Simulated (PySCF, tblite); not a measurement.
# C5H8O2: tautomers, NMR shifts, part 2 of 4

tblite 0.8.0 and PySCF 2.14.0. Atoms count from 0. The steps go on from the part before.

## Step 11: Single point (C5H8O2, CC(=O)/C=C(/C)O): M06-2X/def2-TZVP in water

Geometry: GFN2-xTB.

The job: settings as JSON, then the geometry in Å.

```
{"job": {"kind": "sp", "xc": "M06-2X", "basis": "def2-TZVP", "grid": 3, "solvent": "water"}, "charge": 0, "multiplicity": 1}
C      2.364032     0.907022     0.392298
C      0.967729     0.899438    -0.173195
O      0.572969     1.803397    -0.913499
C      0.134093    -0.214027     0.198366
C     -1.142243    -0.319001    -0.261615
C     -2.043984    -1.460107     0.081339
O     -1.681436     0.586582    -1.060061
H      2.905085     1.779528     0.036512
H      2.887760     0.002717     0.090156
H      2.318139     0.924695     1.479209
H      0.538147    -0.969306     0.849532
H     -2.969239    -1.076297     0.506864
H     -2.303227    -1.998507    -0.828880
H     -1.569840    -2.139375     0.781698
H     -0.986811     1.289219    -1.222546
```

Output:

```text
final grid: 177224 points
cycle   1  E = -345.7961277794  dE = -1.082e-03  |g| = 3.255e-02  |ddm| = 2.422e-01
cycle   2  E = -345.7960317892  dE =  9.599e-05  |g| = 4.375e-02  |ddm| = 7.576e-02
cycle   3  E = -345.7963594808  dE = -3.277e-04  |g| = 3.463e-03  |ddm| = 2.911e-02
cycle   4  E = -345.7963631423  dE = -3.662e-06  |g| = 1.921e-03  |ddm| = 8.974e-03
cycle   5  E = -345.7963640283  dE = -8.859e-07  |g| = 7.360e-04  |ddm| = 3.706e-03
cycle   6  E = -345.7963641396  dE = -1.113e-07  |g| = 2.146e-04  |ddm| = 1.300e-03
cycle   7  E = -345.7963641540  dE = -1.437e-08  |g| = 6.536e-05  |ddm| = 3.106e-04
cycle   8  E = -345.7963641562  dE = -2.284e-09  |g| = 2.271e-05  |ddm| = 2.462e-04
converged SCF energy = -345.7963641562
```

It took 62 s on 1 thread of Arm Neoverse N1, shared host; peak memory 0.87 GiB.

## Step 12: Optimising the geometry with GFN2-xTB

This step treats C5H8O2, `C=C(O)CC(C)=O`.

The job: settings as JSON, then the geometry in Å.

```
{"job": {"kind": "relax", "xc": "GFN2-xTB", "basis": "xTB"}, "charge": 0, "multiplicity": 1}
C     -2.099700     1.212100    -0.198700
C     -1.449600     0.097500     0.011900
O     -1.907600    -1.100700    -0.493600
C     -0.177200     0.037000     0.828400
C      0.924200    -0.710000     0.109200
C      2.286700    -0.087000     0.108800
O      0.713900    -1.775400    -0.481200
H     -3.014800     1.208700    -0.780500
H     -1.784700     2.168800     0.198400
H     -1.195500    -1.742100    -0.538100
H      0.168200     1.024800     1.098200
H     -0.362100    -0.521400     1.786500
H      2.979400    -0.700500    -0.444000
H      2.262800     0.908100    -0.340400
H      2.647300    -0.003800     1.148800
```

Output:

```text
step      E/eV     max force
  0    -622.53053    1.884
  1    -622.55588    2.234
  2    -622.60339    0.302
  3    -622.60615    0.328
  4    -622.60930    0.134
  5    -622.61332    0.126
  6    -622.61431    0.118
  7    -622.61579    0.062
  8    -622.61639    0.066
  9    -622.61690    0.058
 10    -622.61729    0.052
 11    -622.61766    0.052
 12    -622.61792    0.043
 13    -622.61814    0.033
 14    -622.61837    0.035
 15    -622.61859    0.037
 16    -622.61879    0.041
 17    -622.61897    0.039
 18    -622.61914    0.032
 19    -622.61932    0.031
 20    -622.61951    0.031
 21    -622.61971    0.045
 22    -622.61995    0.052
 23    -622.62023    0.048
 24    -622.62055    0.043
 25    -622.62085    0.040
 26    -622.62113    0.045
 27    -622.62138    0.040
 28    -622.62163    0.046
 29    -622.62193    0.048
 30    -622.62228    0.048
 31    -622.62267    0.061
 32    -622.62307    0.052
 33    -622.62349    0.057
 34    -622.62394    0.060
 35    -622.62434    0.048
 36    -622.62466    0.050
 37    -622.62502    0.049
 38    -622.62551    0.072
 39    -622.62612    0.081
 40    -622.62674    0.065
 41    -622.62724    0.059
 42    -622.62766    0.070
 43    -622.62809    0.064
 44    -622.62846    0.048
 45    -622.62867    0.047
 46    -622.62889    0.036
 47    -622.62907    0.028
 48    -622.62924    0.025
 49    -622.62934    0.025
 50    -622.62939    0.018
 51    -622.62942    0.014
 52    -622.62947    0.015
 53    -622.62952    0.026
 54    -622.62957    0.026
 55    -622.62963    0.017
 56    -622.62968    0.018
 57    -622.62973    0.020
 58    -622.62978    0.030
 59    -622.62985    0.033
 60    -622.62994    0.025
 61    -622.63003    0.024
 62    -622.63014    0.030
 63    -622.63025    0.031
 64    -622.63039    0.030
 65    -622.63055    0.032
 66    -622.63069    0.031
 67    -622.63080    0.025
 68    -622.63091    0.028
 69    -622.63105    0.034
 70    -622.63122    0.033
 71    -622.63136    0.021
 72    -622.63143    0.021
 73    -622.63148    0.018
 74    -622.63153    0.018
 75    -622.63159    0.018
 76    -622.63164    0.015
 77    -622.63167    0.014
 78    -622.63168    0.012
 79    -622.63170    0.009
```

Along the way: (not every step is listed)

| step | energy from step 0 (eV) | largest force (eV/Å) |
| --- | --- | --- |
| 0 | 0.0000 | 1.8838 |
| 1 | -0.0254 | 2.2343 |
| 2 | -0.0729 | 0.3020 |
| 3 | -0.0756 | 0.3281 |
| 4 | -0.0788 | 0.1340 |
| 5 | -0.0828 | 0.1257 |
| 6 | -0.0838 | 0.1177 |
| 7 | -0.0853 | 0.0621 |
| 8 | -0.0859 | 0.0656 |
| 14 | -0.0878 | 0.0352 |
| 20 | -0.0890 | 0.0309 |
| 26 | -0.0906 | 0.0455 |
| 32 | -0.0925 | 0.0519 |
| 38 | -0.0950 | 0.0723 |
| 44 | -0.0979 | 0.0479 |
| 50 | -0.0989 | 0.0178 |
| 56 | -0.0992 | 0.0181 |
| 62 | -0.0996 | 0.0303 |
| 68 | -0.1004 | 0.0278 |
| 74 | -0.1010 | 0.0181 |
| 75 | -0.1011 | 0.0184 |
| 76 | -0.1011 | 0.0149 |
| 77 | -0.1011 | 0.0145 |
| 78 | -0.1011 | 0.0116 |
| 79 | -0.1012 | 0.0091 |

Close pairs (by a distance rule), those that changed most:

| bond | before (Å) | after (Å) | change (Å) |
| --- | --- | --- | --- |
| C3–H11 | 1.124 | 1.095 | -0.030 |
| C4–O6 | 1.236 | 1.211 | -0.025 |
| C1–O2 | 1.379 | 1.354 | -0.025 |
| C0–C1 | 1.307 | 1.326 | +0.019 |
| C5–H14 | 1.104 | 1.088 | -0.016 |
| O2–H9 | 0.959 | 0.975 | +0.015 |
| C0–H7 | 1.084 | 1.074 | -0.011 |
| C0–H8 | 1.083 | 1.073 | -0.010 |

The end geometry stands in the next job.

## Step 13: Infrared spectrum with GFN2-xTB

The job: settings as JSON, then the geometry in Å.

```
{"job": {"kind": "ir", "xc": "GFN2-xTB", "basis": "xTB"}, "charge": 0, "multiplicity": 1}
C     -1.948768     1.263110    -0.224154
C     -1.380852     0.086129     0.002192
O     -1.838718    -1.046997    -0.579914
C     -0.197298    -0.079518     0.940561
C      0.912687    -0.788149     0.197076
C      2.184903    -0.014338     0.025364
O      0.741437    -1.896725    -0.259199
H     -2.793746     1.343795    -0.881966
H     -1.604661     2.155874     0.261235
H     -1.156400    -1.740285    -0.517221
H      0.118645     0.886456     1.325689
H     -0.515175    -0.716640     1.772040
H      2.932316    -0.617309    -0.483563
H      1.975087     0.879352    -0.560365
H      2.561716     0.301223     0.995953
```

Output:

```text
mode    cm-1     km/mol
  1      51.7      4.70
  2      78.9      0.62
  3     137.7      1.12
  4     204.6      6.59
  5     353.4      2.33
  6     376.0      0.61
  7     454.8      3.99
  8     488.3     14.91
  9     505.4      6.48
 10     551.6    145.57
 11     629.7     12.02
 12     709.7      1.89
 13     823.6     42.61
 14     844.9     21.74
 15     892.5     13.86
 16     938.6      6.61
 17     969.7     37.33
 18     994.4     19.31
 19    1011.8     20.17
 20    1108.6     30.14
 21    1182.5     86.05
 22    1195.5     23.23
 23    1250.4    198.02
 24    1296.8    277.14
 25    1365.0     36.22
 26    1392.5      9.96
 27    1436.9     13.53
 28    1448.5      5.27
 29    1452.0     11.24
 30    1721.2     60.79
 31    1744.7    374.15
 32    2948.0      8.78
 33    3019.9      4.84
 34    3031.0      2.37
 35    3040.5     16.96
 36    3057.2     12.44
 37    3137.7      4.53
 38    3172.4     29.09
 39    3318.5    168.32
ZPE 313.046  H(298)-E 336.479  G(298)-E 229.367 kJ/mol  S 359.26 J/(mol K)
```

Which atoms move in the most intense modes:

| cm⁻¹ | km/mol | atoms |
| --- | --- | --- |
| 552 | 145.6 | H9 80 % |
| 824 | 42.6 | H7 24 %, H8 23 %, C0 16 %, C3 12 % |
| 1182 | 86.0 | C4 36 %, H11 24 % |
| 1250 | 198.0 | H10 39 %, C3 23 %, C4 13 % |
| 1297 | 277.1 | C1 36 %, H9 27 %, O2 16 % |
| 1721 | 60.8 | C1 53 %, C0 34 % |
| 1745 | 374.1 | C4 58 %, O6 33 % |
| 3318 | 168.3 | H9 94 % |

## Step 14: Single point (C5H8O2, C=C(O)CC(C)=O): M06-2X/def2-TZVP

Geometry: GFN2-xTB.

The job, as its differences from that of step 13:

```diff
@@ -1,2 +1,2 @@
-{"job": {"kind": "ir", "xc": "GFN2-xTB", "basis": "xTB"}, "charge": 0, "multiplicity": 1}
+{"job": {"kind": "sp", "xc": "M06-2X", "basis": "def2-TZVP", "grid": 3}, "charge": 0, "multiplicity": 1}
 C     -1.948768     1.263110    -0.224154
```

Output:

```text
coarse grid: 56040 points
cycle   1  E = -345.5925748834  dE =  1.317e+00  |g| = 9.138e-01  |ddm| = 2.954e+00
cycle   2  E = -345.4239759101  dE =  1.686e-01  |g| = 1.379e+00  |ddm| = 1.911e+00
cycle   3  E = -345.7577478605  dE = -3.338e-01  |g| = 1.404e-01  |ddm| = 1.190e+00
cycle   4  E = -345.7612252628  dE = -3.477e-03  |g| = 6.764e-02  |ddm| = 1.454e-01
cycle   5  E = -345.7620213911  dE = -7.961e-04  |g| = 1.654e-02  |ddm| = 7.122e-02
cycle   6  E = -345.7620803762  dE = -5.899e-05  |g| = 5.595e-03  |ddm| = 1.555e-02
cycle   7  E = -345.7620879212  dE = -7.545e-06  |g| = 1.443e-03  |ddm| = 8.383e-03
final grid: 177224 points
cycle   8  E = -345.7634824875  dE = -9.437e-06  |g| = 2.252e-03  |ddm| = 1.909e-02
cycle   9  E = -345.7634817621  dE =  7.254e-07  |g| = 3.230e-03  |ddm| = 3.750e-03
cycle  10  E = -345.7634834677  dE = -1.706e-06  |g| = 2.388e-04  |ddm| = 2.176e-03
cycle  11  E = -345.7634834794  dE = -1.171e-08  |g| = 1.606e-04  |ddm| = 3.060e-04
cycle  12  E = -345.7634834850  dE = -5.656e-09  |g| = 4.412e-05  |ddm| = 1.563e-04
converged SCF energy = -345.7634834850
```

It took 64 s on 1 thread of Arm Neoverse N1, shared host; peak memory 0.87 GiB.

## Step 15: Single point (C₅H₈O₂, C=C(O)CC(C)=O): M06-2X/def2-TZVP in methanol

Geometry: GFN2-xTB.

The job, as its differences from that of step 14:

```diff
@@ -1,2 +1,2 @@
-{"job": {"kind": "sp", "xc": "M06-2X", "basis": "def2-TZVP", "grid": 3}, "charge": 0, "multiplicity": 1}
+{"job": {"kind": "sp", "xc": "M06-2X", "basis": "def2-TZVP", "grid": 3, "solvent": "methanol"}, "charge": 0, "multiplicity": 1}
 C     -1.948768     1.263110    -0.224154
```

Output:

```text
final grid: 177224 points
cycle   1  E = -345.7748761548  dE = -1.366e-03  |g| = 3.725e-02  |ddm| = 2.954e-01
cycle   2  E = -345.7747558711  dE =  1.203e-04  |g| = 4.952e-02  |ddm| = 6.706e-02
cycle   3  E = -345.7751787292  dE = -4.229e-04  |g| = 4.570e-03  |ddm| = 2.986e-02
cycle   4  E = -345.7751834262  dE = -4.697e-06  |g| = 2.283e-03  |ddm| = 9.064e-03
cycle   5  E = -345.7751847473  dE = -1.321e-06  |g| = 7.699e-04  |ddm| = 4.210e-03
cycle   6  E = -345.7751848649  dE = -1.176e-07  |g| = 2.374e-04  |ddm| = 1.088e-03
cycle   7  E = -345.7751848786  dE = -1.366e-08  |g| = 6.144e-05  |ddm| = 2.701e-04
cycle   8  E = -345.7751848802  dE = -1.587e-09  |g| = 1.857e-05  |ddm| = 1.487e-04
converged SCF energy = -345.7751848802
```

It took 64 s on 1 thread of Arm Neoverse N1, shared host; peak memory 0.87 GiB.

## Step 16: Single point (C5H8O2, C=C(O)CC(C)=O): M06-2X/def2-TZVP in water

Geometry: GFN2-xTB.

The job, as its differences from that of step 15:

```diff
@@ -1,2 +1,2 @@
-{"job": {"kind": "sp", "xc": "M06-2X", "basis": "def2-TZVP", "grid": 3, "solvent": "methanol"}, "charge": 0, "multiplicity": 1}
+{"job": {"kind": "sp", "xc": "M06-2X", "basis": "def2-TZVP", "grid": 3, "solvent": "water"}, "charge": 0, "multiplicity": 1}
 C     -1.948768     1.263110    -0.224154
```

Output:

```text
final grid: 177224 points
cycle   1  E = -345.7752292525  dE = -1.452e-03  |g| = 3.812e-02  |ddm| = 3.033e-01
cycle   2  E = -345.7751093159  dE =  1.199e-04  |g| = 5.047e-02  |ddm| = 6.952e-02
cycle   3  E = -345.7755485076  dE = -4.392e-04  |g| = 4.730e-03  |ddm| = 3.046e-02
cycle   4  E = -345.7755536251  dE = -5.118e-06  |g| = 2.382e-03  |ddm| = 9.591e-03
cycle   5  E = -345.7755550696  dE = -1.444e-06  |g| = 7.920e-04  |ddm| = 4.439e-03
cycle   6  E = -345.7755551938  dE = -1.242e-07  |g| = 2.440e-04  |ddm| = 1.119e-03
cycle   7  E = -345.7755552082  dE = -1.442e-08  |g| = 6.313e-05  |ddm| = 2.775e-04
cycle   8  E = -345.7755552099  dE = -1.679e-09  |g| = 1.903e-05  |ddm| = 1.542e-04
converged SCF energy = -345.7755552099
```

It took 64 s on 1 thread of Arm Neoverse N1, shared host; peak memory 0.86 GiB.

## Step 17: Geometry optimisation with GFN2-xTB

This step treats C₅H₈O₂, `C=C(O)/C=C(/C)O`.

The job: settings as JSON, then the geometry in Å.

```
{"job": {"kind": "relax", "xc": "GFN2-xTB", "basis": "xTB"}, "charge": 0, "multiplicity": 1}
C      2.455700    -0.122700    -0.763000
C      1.342800    -0.216600    -0.007300
O      1.444700    -0.719300     1.307500
C      0.026800     0.170300    -0.456200
C     -1.123500     0.081600     0.272600
C     -2.455600     0.503900    -0.305300
O     -1.182500    -0.376200     1.547600
H      2.388300     0.276000    -1.766800
H      3.434500    -0.411100    -0.412100
H      2.349000    -0.932800     1.492700
H     -0.028600     0.534800    -1.460600
H     -2.371400     0.864400    -1.325400
H     -3.151500    -0.337300    -0.277300
H     -2.865700     1.306100     0.303700
H     -0.271800    -0.605000     1.806200
```

Output:

```text
step      E/eV     max force
  0    -622.50890    1.342
  1    -622.54549    0.686
  2    -622.55579    0.251
  3    -622.56036    0.176
  4    -622.56319    0.133
  5    -622.56493    0.133
  6    -622.56652    0.137
  7    -622.56759    0.078
  8    -622.56807    0.053
  9    -622.56832    0.049
 10    -622.56855    0.043
 11    -622.56871    0.041
 12    -622.56882    0.028
 13    -622.56891    0.024
 14    -622.56898    0.018
 15    -622.56901    0.015
 16    -622.56903    0.013
 17    -622.56906    0.016
 18    -622.56908    0.014
 19    -622.56910    0.012
 20    -622.56911    0.008
```

Hardware: 1 thread of Arm Neoverse N1, shared host.

Step by step:

| step | energy from step 0 (eV) | largest force (eV/Å) |
| --- | --- | --- |
| 0 | 0.0000 | 1.3416 |
| 1 | -0.0366 | 0.6857 |
| 2 | -0.0469 | 0.2512 |
| 3 | -0.0515 | 0.1756 |
| 4 | -0.0543 | 0.1329 |
| 5 | -0.0560 | 0.1325 |
| 6 | -0.0576 | 0.1375 |
| 7 | -0.0587 | 0.0784 |
| 8 | -0.0592 | 0.0532 |
| 9 | -0.0594 | 0.0487 |
| 10 | -0.0596 | 0.0426 |
| 11 | -0.0598 | 0.0409 |
| 12 | -0.0599 | 0.0284 |
| 13 | -0.0600 | 0.0241 |
| 14 | -0.0601 | 0.0182 |
| 15 | -0.0601 | 0.0150 |
| 16 | -0.0601 | 0.0132 |
| 17 | -0.0602 | 0.0162 |
| 18 | -0.0602 | 0.0143 |
| 19 | -0.0602 | 0.0116 |
| 20 | -0.0602 | 0.0082 |

Distances of close pairs at the start and the end, largest changes first:

| bond | before (Å) | after (Å) | change (Å) |
| --- | --- | --- | --- |
| C1–O2 | 1.411 | 1.381 | -0.031 |
| C3–C4 | 1.365 | 1.344 | -0.021 |
| O2–H9 | 0.947 | 0.964 | +0.017 |
| C4–C5 | 1.512 | 1.497 | -0.016 |
| C0–C1 | 1.348 | 1.335 | -0.013 |
| C0–H7 | 1.082 | 1.072 | -0.010 |
| C4–O6 | 1.356 | 1.348 | -0.008 |
| C3–H10 | 1.070 | 1.077 | +0.007 |

The next job starts from the end point, and lists it.

## Step 18: Harmonic vibrations with GFN2-xTB

The job: settings as JSON, then the geometry in Å.

```
{"job": {"kind": "ir", "xc": "GFN2-xTB", "basis": "xTB"}, "charge": 0, "multiplicity": 1}
C      2.440882    -0.112595    -0.766777
C      1.352957    -0.220168    -0.000432
O      1.436282    -0.710328     1.287685
C      0.027618     0.159793    -0.450379
C     -1.113493     0.087685     0.256159
C     -2.439666     0.504592    -0.298420
O     -1.203174    -0.359708     1.524678
H      2.381200     0.267471    -1.767320
H      3.415655    -0.402750    -0.411086
H      2.355451    -0.930121     1.478030
H     -0.013066     0.535165    -1.459146
H     -2.347127     0.852824    -1.321434
H     -3.127849    -0.338124    -0.261985
H     -2.858618     1.296575     0.320139
H     -0.315879    -0.614331     1.826464
```

Output:

```text
mode    cm-1     km/mol
  1      67.8      0.82
  2      77.6      0.08
  3     166.3      3.92
  4     223.3      0.60
  5     349.3      4.77
  6     371.3      3.50
  7     436.5     97.91
  8     456.9     15.42
  9     495.8     34.59
 10     596.4      0.30
 11     624.6      6.06
 12     649.4    226.97
 13     682.4     30.16
 14     799.4     38.12
 15     817.3      0.89
 16     880.3     31.43
 17     939.2     11.17
 18     977.1     15.41
 19    1014.8     18.72
 20    1025.0     16.02
 21    1136.6     25.20
 22    1178.6    247.95
 23    1260.2    116.80
 24    1297.5     19.45
 25    1351.2    149.76
 26    1395.1     24.16
 27    1418.2      1.25
 28    1455.8      4.31
 29    1470.7     23.02
 30    1670.9      9.12
 31    1684.0    493.19
 32    3014.6     15.10
 33    3029.0     19.90
 34    3069.9     19.63
 35    3103.5     30.03
 36    3118.6     21.39
 37    3173.1     26.98
 38    3403.6    104.12
 39    3527.9      8.34
ZPE 313.480  H(298)-E 337.078  G(298)-E 230.048 kJ/mol  S 358.98 J/(mol K)
```

Hardware: 1 thread of Arm Neoverse N1, shared host.

Which atoms move in the most intense modes:

| cm⁻¹ | km/mol | atoms |
| --- | --- | --- |
| 436 | 97.9 | H9 76 % |
| 649 | 227.0 | H14 70 % |
| 799 | 38.1 | H7 38 %, H8 30 %, C0 20 %, H10 11 % |
| 1179 | 247.9 | H9 31 %, H10 23 %, C4 11 %, H14 10 % |
| 1260 | 116.8 | H14 48 %, H10 17 %, C3 11 % |
| 1351 | 149.8 | C4 35 %, C1 14 %, H10 12 %, C3 10 % |
| 1684 | 493.2 | C4 41 %, C3 35 %, C1 12 % |
| 3404 | 104.1 | H14 94 % |

## Step 19: Single point (C5H8O2, C=C(O)/C=C(/C)O): M06-2X/def2-TZVP

Geometry: GFN2-xTB.

The job, as its differences from that of step 18:

```diff
@@ -1,2 +1,2 @@
-{"job": {"kind": "ir", "xc": "GFN2-xTB", "basis": "xTB"}, "charge": 0, "multiplicity": 1}
+{"job": {"kind": "sp", "xc": "M06-2X", "basis": "def2-TZVP", "grid": 3}, "charge": 0, "multiplicity": 1}
 C      2.440882    -0.112595    -0.766777
```

Output:

```text
coarse grid: 56040 points
cycle   1  E = -345.6563255831  dE =  1.334e+00  |g| = 7.193e-01  |ddm| = 2.919e+00
cycle   2  E = -345.6605519396  dE = -4.226e-03  |g| = 7.551e-01  |ddm| = 1.053e+00
cycle   3  E = -345.7553316598  dE = -9.478e-02  |g| = 8.495e-02  |ddm| = 5.342e-01
cycle   4  E = -345.7565425292  dE = -1.211e-03  |g| = 3.887e-02  |ddm| = 8.511e-02
cycle   5  E = -345.7568724390  dE = -3.299e-04  |g| = 1.108e-02  |ddm| = 3.710e-02
cycle   6  E = -345.7568974302  dE = -2.499e-05  |g| = 3.410e-03  |ddm| = 1.084e-02
cycle   7  E = -345.7569004614  dE = -3.031e-06  |g| = 6.785e-04  |ddm| = 3.422e-03
final grid: 177224 points
cycle   8  E = -345.7579119645  dE = -9.008e-06  |g| = 1.406e-03  |ddm| = 1.884e-02
cycle   9  E = -345.7579119169  dE =  4.757e-08  |g| = 1.584e-03  |ddm| = 2.570e-03
cycle  10  E = -345.7579125044  dE = -5.875e-07  |g| = 2.317e-04  |ddm| = 1.238e-03
cycle  11  E = -345.7579125157  dE = -1.131e-08  |g| = 1.189e-04  |ddm| = 2.909e-04
cycle  12  E = -345.7579125186  dE = -2.910e-09  |g| = 2.151e-05  |ddm| = 1.356e-04
converged SCF energy = -345.7579125186
```

It took 63 s on 1 thread of Arm Neoverse N1, shared host; peak memory 0.86 GiB.

## Step 20: Single point (C5H8O2, C=C(O)/C=C(/C)O): M06-2X/def2-TZVP in methanol

Geometry: GFN2-xTB.

The job, as its differences from that of step 19:

```diff
@@ -1,2 +1,2 @@
-{"job": {"kind": "sp", "xc": "M06-2X", "basis": "def2-TZVP", "grid": 3}, "charge": 0, "multiplicity": 1}
+{"job": {"kind": "sp", "xc": "M06-2X", "basis": "def2-TZVP", "grid": 3, "solvent": "methanol"}, "charge": 0, "multiplicity": 1}
 C      2.440882    -0.112595    -0.766777
```

Output:

```text
final grid: 177224 points
cycle   1  E = -345.7686712927  dE = -9.446e-04  |g| = 1.914e-02  |ddm| = 2.437e-01
cycle   2  E = -345.7687249326  dE = -5.364e-05  |g| = 1.666e-02  |ddm| = 5.616e-02
cycle   3  E = -345.7687805318  dE = -5.560e-05  |g| = 3.081e-03  |ddm| = 1.397e-02
cycle   4  E = -345.7687828042  dE = -2.272e-06  |g| = 1.327e-03  |ddm| = 6.152e-03
cycle   5  E = -345.7687833204  dE = -5.163e-07  |g| = 3.214e-04  |ddm| = 2.784e-03
cycle   6  E = -345.7687833415  dE = -2.106e-08  |g| = 1.149e-04  |ddm| = 4.212e-04
cycle   7  E = -345.7687833440  dE = -2.527e-09  |g| = 2.572e-05  |ddm| = 1.047e-04
converged SCF energy = -345.7687833440
```

Run time: 56 s. Hardware: 1 thread of Arm Neoverse N1, shared host; peak memory 0.87 GiB.

## Step 21: Single point (C5H8O2, C=C(O)/C=C(/C)O): M06-2X/def2-TZVP in water

Geometry: GFN2-xTB.

The job, as its differences from that of step 20:

```diff
@@ -1,2 +1,2 @@
-{"job": {"kind": "sp", "xc": "M06-2X", "basis": "def2-TZVP", "grid": 3, "solvent": "methanol"}, "charge": 0, "multiplicity": 1}
+{"job": {"kind": "sp", "xc": "M06-2X", "basis": "def2-TZVP", "grid": 3, "solvent": "water"}, "charge": 0, "multiplicity": 1}
 C      2.440882    -0.112595    -0.766777
```

Output:

```text
final grid: 177224 points
cycle   1  E = -345.7690171527  dE = -1.005e-03  |g| = 1.964e-02  |ddm| = 2.508e-01
cycle   2  E = -345.7690752841  dE = -5.813e-05  |g| = 1.699e-02  |ddm| = 5.827e-02
cycle   3  E = -345.7691331738  dE = -5.789e-05  |g| = 3.181e-03  |ddm| = 1.429e-02
cycle   4  E = -345.7691356163  dE = -2.443e-06  |g| = 1.377e-03  |ddm| = 6.462e-03
cycle   5  E = -345.7691361739  dE = -5.575e-07  |g| = 3.285e-04  |ddm| = 2.910e-03
cycle   6  E = -345.7691361959  dE = -2.206e-08  |g| = 1.175e-04  |ddm| = 4.323e-04
cycle   7  E = -345.7691361986  dE = -2.665e-09  |g| = 2.705e-05  |ddm| = 1.086e-04
converged SCF energy = -345.7691361986
```

Wall time 57 s (1 thread of Arm Neoverse N1, shared host); peak memory 0.87 GiB.

(Continued in part 3 of 4.)
